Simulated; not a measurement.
**HS (SMILES [SH]): UB2PLYP/cc-pVDZ**

What is the electronic atomisation energy of HS at UB2PLYP/cc-pVDZ? 

Program for the calculation: unnamed code.

### Step 1. The system as given

The species is HS (2 atoms), typed as a doublet with charge 0. As SMILES, `[SH]`. The shape is that of a PBE0-D4/def2-TZVP optimisation.

Bond lengths: S1–H2 1.346 Å.

### Step 2. The energy at UB2PLYP/cc-pVDZ

Contents of molecule.yaml:

```yaml
crystal:
  periodic: [false, false, false]
  atoms:
    - {symbol: S, position_ang: [0.574560, -0.187810, 0.295460]}
    - {symbol: H, position_ang: [-0.574560, 0.187810, -0.295460]}
basis:
  gaussian:
    orbitals: cc-pVDZ
correlation:
  frozen_orbitals: {H: 0, S: 5}
magnetization:
  spin_polarized: true
  initial_magnetization: 1
hamiltonian:
  xc: {name: B2PLYP}
accuracy: high
```

Command:

```
$ dft run molecule.yaml --threads 1 --pin off --max-ram 3480MiB --events-out events.jsonl --progress --plain --runs-dir runs
```

The program printed:

```text
Warning: RAYON_NUM_THREADS=1 ignored (pool sized by the plan → 1); use --threads N
Functional definition: B2PLYP
  name "B2PLYP"
  parameter a = 0.53
  parameter c = 0.27
  exchange = (1 - a)*b88_x + a*exact_x
  correlation = (1 - c)*lyp_c + c*(mp2_os + mp2_ss)
415 factors; integrals over basis functions are off by at most 3.0e-9 eV
mean field evaluation 1: about -10845.3823 eV, gradient 4.3e0 eV
mean field evaluation 2: about -10845.3868 eV, gradient 4.3e0 eV
mean field evaluation 4: about -10845.5328 eV, gradient 4.6e-1 eV
mean field evaluation 8: about -10845.5344 eV, gradient 6.3e-3 eV
mean field evaluation 16: about -10845.5344 eV, gradient 4.7e-6 eV
mean field -10845.53438315 eV, -398.5660372136 hartree, gradient 2.2e-8 eV, S^2 0.754616; 0 other end points of the search recorded, 0 dependent functions left out
5 core orbitals not correlated: weight in the atoms' cores, before any rotation towards them, 1.000 or more for the frozen orbitals, at most 0.000 for the correlated occupied ones
reference -10845.53439851 eV, -398.5660377781 hartree; 4, 3 occupied and 14, 15 virtual orbitals, 415 factors
second order -3.75877103 eV of doubles, -0.00000000 eV of singles
Total energy: -10846.54926669 eV, -398.6033334957 hartree
```

Wall time 1.4 s (1 thread of Arm Neoverse V1, shared host); peak memory 0.095 GiB.

### Step 3. The H atom at the same level

Contents of run.yaml:

```yaml
basis:
  gaussian: {orbitals: cc-pVDZ}
crystal:
  periodic: [false, false, false]
  atoms:
    - {symbol: H, position_ang: [0.000000, 0.000000, 0.000000]}
magnetization: {spin_polarized: true, initial_magnetization: 1}
hamiltonian: {xc: {name: B2PLYP}}
correlation: {frozen_orbitals: {H: 0}}
accuracy: high
```

Run the same way, it converges to -0.49793 Eh (log not shown).

### Step 4. The S atom, same level

Contents of job.yaml:

```yaml
crystal:
  periodic: [false, false, false]
  atoms:
    - symbol: S
      position_ang: [0.000000, 0.000000, 0.000000]
basis:
  gaussian:
    orbitals: cc-pVDZ
accuracy: high
magnetization:
  spin_polarized: true
  initial_magnetization: 2
correlation:
  frozen_orbitals: {S: 5}
hamiltonian:
  xc: {name: B2PLYP}
```

Command:

```
$ dft run job.yaml --threads 1 --pin off --max-ram 3480MiB --events-out events.jsonl --progress --plain --runs-dir runs
```

The program printed, shortened:

```text
Warning: RAYON_NUM_THREADS=1 ignored (pool sized by the plan → 1); use --threads N
[... 2 set-up lines as earlier in the session ...]
[...]
142 factors; integrals over basis functions are off by at most 3.0e-9 eV
[...]
mean field -10828.66490697 eV, -397.9460953984 hartree, gradient 4.4e-8 eV, S^2 2.003658; 0 other end points of the search recorded, 0 dependent functions left out
5 core orbitals not correlated: weight in the atoms' cores, before any rotation towards them, 1.000 or more for the frozen orbitals, at most 0.000 for the correlated occupied ones
reference -10828.66492119 eV, -397.9460959210 hartree; 4, 2 occupied and 9, 11 virtual orbitals, 142 factors
second order -2.81638991 eV of doubles, -0.00000000 eV of singles
Total energy: -10829.42534647 eV, -397.9740410345 hartree
```

Run time: 0.56 s. Hardware: 1 thread of Arm Neoverse V1, shared host.

### Step 5. Summary of results

At UB2PLYP/cc-pVDZ, 5 core orbitals frozen:

| quantity | value |
| --- | --- |
| molecule: total energy | -398.60333 Eh |
| molecule: ⟨S²⟩ | 0.755 |
| H atom: total energy | -0.49793 Eh |
| H atom: ⟨S²⟩ | 0.750 |
| S atom: total energy | -397.97404 Eh |
| S atom: ⟨S²⟩ | 2.004 |
| electronic atomisation energy | 3.575 eV |

**Reading.** Taking the molecule apart into free atoms costs 3.57 eV (345 kJ/mol), before zero-point energy and without spin-orbit coupling.
